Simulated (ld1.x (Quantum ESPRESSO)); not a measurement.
# A PAW potential for bromine, from input to tests, part 2 of 2

Task: generate the file, and judge it by its errors in other configurations, its logarithmic derivatives, its ghosts and its cutoff.

ld1.x (Quantum ESPRESSO) 7.5; PBE, scalar-relativistic. Earlier steps stand in the parts before.

### Step 3. Testing the new file in other configurations

Contents of Br.test.in:

```
 &input
   title='Br', zed=35., rel=1, dft='PBE', iswitch=2,
   config='[Ar] 3d10 4s2 4p5'
 /
 &test
   file_pseudo='Br.UPF', nconf=8,
   configts(1)='3s2 3p6 3d10 4s2 4p5',
   configts(2)='3s2 3p6 3d10 4s2 4p4',
   configts(3)='3s2 3p6 3d10 4s2 4p3',
   configts(4)='3s2 3p6 3d10 4s2 4p2',
   configts(5)='3s2 3p6 3d10 4s1 4p5',
   configts(6)='3s2 3p6 3d9 4s2 4p6',
   configts(7)='3s2 3p6 3d9 4s2 4p5',
   configts(8)='3s2 3p6 3d10 4s2 4p5.3'
 /
```

Started as:

```bash
$ ld1.x < Br.test.in > Br.test.out
```

Br.test.out, the pseudopotential blocks, each with the warnings that came before it:

```text
     ---------------------- Testing the pseudopotential ----------------------

     Br
     scalar relativistic calculation

     atomic number is 35.00   valence charge is 25.00
     dft =SLA  PW   PBX  PBC   lsd =0 sic =0 latt =0  beta=0.20 tr2=1.0E-14
     mesh =1213 r(mesh) =  98.95369 xmin = -7.00 dx = 0.01250

     n l     nl             e AE (Ry)        e PS (Ry)    De AE-PS (Ry)
     1 0     3S   1( 2.00)      -17.49821      -17.49750       -0.00071
     2 1     3P   1( 6.00)      -12.75145      -12.75071       -0.00074
     3 2     3D   1(10.00)       -4.90371       -4.90284       -0.00087
     2 0     4S   1( 2.00)       -1.47984       -1.47983       -0.00000
     3 1     4P   1( 5.00)       -0.57767       -0.57760       -0.00007

     eps = 8.5E-15  iter = 16

     Etot =   -5212.829535 Ry,   -2606.414768 Ha,  -70924.158959 eV
     Etotps =  -947.422538 Ry,    -473.711269 Ha,  -12890.340312 eV

     Ekin =     909.231553 Ry,     454.615776 Ha,   12370.725483 eV
     Encl =   -2358.080236 Ry,   -1179.040118 Ha,  -32083.316047 eV
     Ehrt =     685.610488 Ry,     342.805244 Ha,    9328.205906 eV
     Ecxc =    -184.184343 Ry,     -92.092172 Ha,   -2505.955654 eV
     (Ecc =      -2.698141 Ry,      -1.349071 Ha,     -36.710082 eV)

     ---------------------- End of pseudopotential test ----------------------

     Warning: n=3, l=2 expected 0 nodes, found 1
     ---------------------- Testing the pseudopotential ----------------------

     Br
     [...]
     n l     nl             e AE (Ry)        e PS (Ry)    De AE-PS (Ry)
     1 0     3S   1( 2.00)      -18.32257      -18.32193       -0.00064
     2 1     3P   1( 6.00)      -13.57565      -13.57485       -0.00080
     3 2     3D   1(10.00)       -5.72681       -5.72533       -0.00148
     2 0     4S   1( 2.00)       -2.23398       -2.23417        0.00019
     3 1     4P   1( 4.00)       -1.28406       -1.28394       -0.00012

     eps = 3.4E-15  iter = 19

     Etot =   -5211.906836 Ry,   -2605.953418 Ha,  -70911.604995 eV
     Etotps =  -946.499775 Ry,    -473.249888 Ha,  -12877.785482 eV
     dEtot_ae =       0.922699 Ry
     dEtot_ps =       0.922763 Ry,   Delta E=      -0.000064 Ry

     [...]
     ---------------------- End of pseudopotential test ----------------------

     ---------------------- Testing the pseudopotential ----------------------

     Br
     [...]
     n l     nl             e AE (Ry)        e PS (Ry)    De AE-PS (Ry)
     1 0     3S   1( 2.00)      -19.27105      -19.27057       -0.00048
     2 1     3P   1( 6.00)      -14.52376      -14.52297       -0.00079
     3 2     3D   1(10.00)       -6.67274       -6.67072       -0.00202
     2 0     4S   1( 2.00)       -3.07502       -3.07546        0.00044
     3 1     4P   1( 3.00)       -2.07453       -2.07438       -0.00015

     eps = 4.2E-15  iter = 17

     Etot =   -5210.233974 Ry,   -2605.116987 Ha,  -70888.844544 eV
     Etotps =  -944.826771 Ry,    -472.413385 Ha,  -12855.023095 eV
     dEtot_ae =       2.595562 Ry
     dEtot_ps =       2.595768 Ry,   Delta E=      -0.000206 Ry

     [...]
     ---------------------- End of pseudopotential test ----------------------

     ---------------------- Testing the pseudopotential ----------------------

     Br
     [...]
     n l     nl             e AE (Ry)        e PS (Ry)    De AE-PS (Ry)
     1 0     3S   1( 2.00)      -20.32406      -20.32385       -0.00022
     2 1     3P   1( 6.00)      -15.57613      -15.57549       -0.00063
     3 2     3D   1(10.00)       -7.72172       -7.71937       -0.00235
     2 0     4S   1( 2.00)       -3.98388       -3.98460        0.00072
     3 1     4P   1( 2.00)       -2.93163       -2.93150       -0.00013

     eps = 7.9E-15  iter = 15

     Etot =   -5207.736308 Ry,   -2603.868154 Ha,  -70854.862071 eV
     Etotps =  -942.328822 Ry,    -471.164411 Ha,  -12821.036779 eV
     dEtot_ae =       5.093227 Ry
     dEtot_ps =       5.093716 Ry,   Delta E=      -0.000488 Ry

     [...]
     ---------------------- End of pseudopotential test ----------------------

     ---------------------- Testing the pseudopotential ----------------------

     Br
     [...]
     n l     nl             e AE (Ry)        e PS (Ry)    De AE-PS (Ry)
     1 0     3S   1( 2.00)      -18.44035      -18.43910       -0.00126
     2 1     3P   1( 6.00)      -13.69278      -13.69257       -0.00021
     3 2     3D   1(10.00)       -5.84170       -5.84610        0.00440
     2 0     4S   1( 1.00)       -2.29409       -2.29222       -0.00186
     3 1     4P   1( 5.00)       -1.33246       -1.33238       -0.00008

     eps = 1.2E-15  iter = 14

     Etot =   -5210.951055 Ry,   -2605.475528 Ha,  -70898.600937 eV
     Etotps =  -945.544823 Ry,    -472.772412 Ha,  -12864.792697 eV
     dEtot_ae =       1.878480 Ry
     dEtot_ps =       1.877715 Ry,   Delta E=       0.000765 Ry

     [...]
     ---------------------- End of pseudopotential test ----------------------

     ---------------------- Testing the pseudopotential ----------------------

     Br
     [...]
     n l     nl             e AE (Ry)        e PS (Ry)    De AE-PS (Ry)
     1 0     3S   1( 2.00)      -18.43349      -18.43429        0.00079
     2 1     3P   1( 6.00)      -13.67006      -13.65799       -0.01207  !
     3 2     3D   1( 9.00)       -5.81012       -5.76873       -0.04139  !
     2 0     4S   1( 2.00)       -1.64405       -1.65950        0.01545  !
     3 1     4P   1( 6.00)       -0.67360       -0.67228       -0.00133

     eps = 3.4E-15  iter = 22

     Etot =   -5208.102769 Ry,   -2604.051384 Ha,  -70859.848024 eV
     Etotps =  -942.710799 Ry,    -471.355399 Ha,  -12826.233831 eV
     dEtot_ae =       4.726767 Ry
     dEtot_ps =       4.711739 Ry,   Delta E=       0.015027 Ry

     [...]
     ---------------------- End of pseudopotential test ----------------------

     ---------------------- Testing the pseudopotential ----------------------

     Br
     [...]
     n l     nl             e AE (Ry)        e PS (Ry)    De AE-PS (Ry)
     1 0     3S   1( 2.00)      -19.29585      -19.29684        0.00098
     2 1     3P   1( 6.00)      -14.53223      -14.51935       -0.01289  !
     3 2     3D   1( 9.00)       -6.67139       -6.62712       -0.04426  !
     2 0     4S   1( 2.00)       -2.43448       -2.45188        0.01740  !
     3 1     4P   1( 5.00)       -1.41941       -1.41785       -0.00157

     eps = 2.1E-15  iter = 22

     Etot =   -5207.064048 Ry,   -2603.532024 Ha,  -70845.715513 eV
     Etotps =  -941.673355 Ry,    -470.836678 Ha,  -12812.118693 eV
     dEtot_ae =       5.765487 Ry
     dEtot_ps =       5.749183 Ry,   Delta E=       0.016304 Ry

     [...]
     ---------------------- End of pseudopotential test ----------------------

     ---------------------- Testing the pseudopotential ----------------------

     Br
     [...]
     n l     nl             e AE (Ry)        e PS (Ry)    De AE-PS (Ry)
     1 0     3S   1( 2.00)      -17.28005      -17.27933       -0.00072
     2 1     3P   1( 6.00)      -12.53330      -12.53260       -0.00071
     3 2     3D   1(10.00)       -4.68571       -4.68502       -0.00070
     2 0     4S   1( 2.00)       -1.27532       -1.27527       -0.00005
     3 1     4P   1( 5.30)       -0.38640       -0.38634       -0.00006

     eps = 6.3E-15  iter = 14

     Etot =   -5212.973845 Ry,   -2606.486922 Ha,  -70926.122387 eV
     Etotps =  -947.566855 Ry,    -473.783427 Ha,  -12892.303842 eV
     dEtot_ae =      -0.144309 Ry
     dEtot_ps =      -0.144317 Ry,   Delta E=       0.000007 Ry

     [...]
     ---------------------- End of pseudopotential test ----------------------
```

The tests as a table, with energies relative to 3s2 3p6 3d10 4s2 4p5. A star marks tests that logged a warning. The frozen-core shift comes from a second all-electron run, not shown, with the core orbitals held at their reference shape; it is that run's ΔE less the relaxed one.

| valence configuration | charge | ΔE all-electron (eV) | error AE − PS (meV) | frozen-core shift (meV) |
| --- | --- | --- | --- | --- |
| 3s2 3p6 3d10 4s2 4p4 * | +1 | 12.554 | -0.9 | +0.8 |
| 3s2 3p6 3d10 4s2 4p3 | +2 | 35.314 | -2.8 | +2.4 |
| 3s2 3p6 3d10 4s2 4p2 | +3 | 69.297 | -6.6 | +5.0 |
| 3s2 3p6 3d10 4s1 4p5 | +1 | 25.558 | +10 | +1.1 |
| 3s2 3p6 3d9 4s2 4p6 | 0 | 64.311 | +204 | -16 |
| 3s2 3p6 3d9 4s2 4p5 | +1 | 78.443 | +222 | -15 |
| 3s2 3p6 3d10 4s2 4p5.3 | -0.3 | -1.963 | +0.1 | -0.1 |

### Step 4. Does it scatter like the atom?

Taken from the files of the generation run. The phase is arctan(r·u′/u) with u = r·R, unwrapped, with energies in Ry. A pole is an energy at which the radial function vanishes at the test radius. The pseudo phase is shifted by a multiple of π to meet the all-electron one at the reference energy. Levels narrower than the energy grid can be missing from the poles. Left out: s, where the overlap operator is not positive , so their phases aren't trusted. The last column is the largest difference on the grid between −1 and +1 Ry.

| channel | radius (bohr) | reference (Ry) | poles AE | poles PS | window around the reference with phases within 0.05 rad (Ry) | largest difference near zero (rad) |
| --- | --- | --- | --- | --- | --- | --- |
| p | 1.11 | -0.58 | -11.78 | -11.77 | the whole range | 0.000 |
| d | 1.11 | -4.90 | -3.63 | -3.63 | the whole range | 0.001 |

Phases (rad) along the scan:

| E (Ry) | d AE | d PS | p AE | p PS |
| --- | --- | --- | --- | --- |
| -19.00 | 1.351 | 1.351 | 1.294 | 1.294 |
| -18.04 | 1.344 | 1.344 | 1.273 | 1.273 |
| -17.08 | 1.337 | 1.337 | 1.242 | 1.242 |
| -16.12 | 1.328 | 1.328 | 1.193 | 1.193 |
| -15.16 | 1.318 | 1.318 | 1.096 | 1.096 |
| -14.20 | 1.306 | 1.306 | 0.795 | 0.795 |
| -13.24 | 1.293 | 1.293 | -0.758 | -0.757 |
| -12.28 | 1.277 | 1.276 | -1.470 | -1.470 |
| -11.32 | 1.256 | 1.256 | -1.626 | -1.625 |
| -10.36 | 1.229 | 1.229 | -1.695 | -1.695 |
| -9.40 | 1.192 | 1.192 | -1.738 | -1.738 |
| -8.44 | 1.134 | 1.134 | -1.771 | -1.771 |
| -7.48 | 1.027 | 1.026 | -1.799 | -1.799 |
| -6.52 | 0.753 | 0.752 | -1.825 | -1.825 |
| -5.56 | -0.333 | -0.332 | -1.852 | -1.852 |
| -4.60 | -1.318 | -1.317 | -1.880 | -1.880 |
| -3.64 | -1.570 | -1.570 | -1.911 | -1.911 |
| -2.68 | -1.678 | -1.678 | -1.947 | -1.947 |
| -1.72 | -1.744 | -1.744 | -1.990 | -1.990 |
| -0.76 | -1.794 | -1.795 | -2.043 | -2.043 |
| 0.20 | -1.839 | -1.840 | -2.110 | -2.110 |
| 1.16 | -1.885 | -1.886 | -2.199 | -2.200 |
| 2.12 | -1.934 | -1.936 | -2.322 | -2.322 |
| 3.08 | -1.992 | -1.994 | -2.496 | -2.497 |
| 4.04 | -2.063 | -2.067 | -2.745 | -2.746 |
| 5.00 | -2.158 | -2.162 | -3.078 | -3.079 |

### Step 5. Plane-wave convergence, by spherical Bessel functions

A separate test, outside the generator: the pseudo-atom's Hamiltonian at the reference potential is diagonalised in spherical Bessel functions j_l(qr) that vanish at 20 bohr, with q² up to the cutoff.

No cutoffs are read. The overlap operator is not positive in s (lowest eigenvalue -0.001), so the test is not defined there. The ghost test is not conclusive.

### Step 6. What came out

What follows sums up all 2 parts.

```
                                                quantity                              value
                                                 cutoffs                     not determined
                                            bound ghosts                     not determined
                       largest miss of a reference level                        12 meV (3d)
                            largest test error (AE − PS)  +222 meV, for 3s2 3p6 3d9 4s2 4p5
largest phase difference near zero energy, channels read                          0.001 rad
         lowest eigenvalue of the overlap (Bessel basis)                         -0.001 (s)
```

What this shows: The overlap operator is not positive definite in s, so a plane-wave run would break down once the basis is large enough. By total energies transferability is fair for so large an energy: the largest error is 222 meV on 78.4 eV, for 3s2 3p6 3d9 4s2 4p5. That test lies far up in energy; among those under 40 eV, nearer to bonding, the largest error is 10 meV. Freezing the core alone would shift it much less, so the error comes from the pseudisation. No cutoffs are read. Ghosts could not be judged. Near zero energy the phases of the channels with partial waves that could be evaluated agree within 0.001 rad. These are tests on the free atom; a crystal test is still owed.

The run behind this took 4.1 s (wall time) on one thread of Arm Neoverse V1. The machine was shared with other jobs.
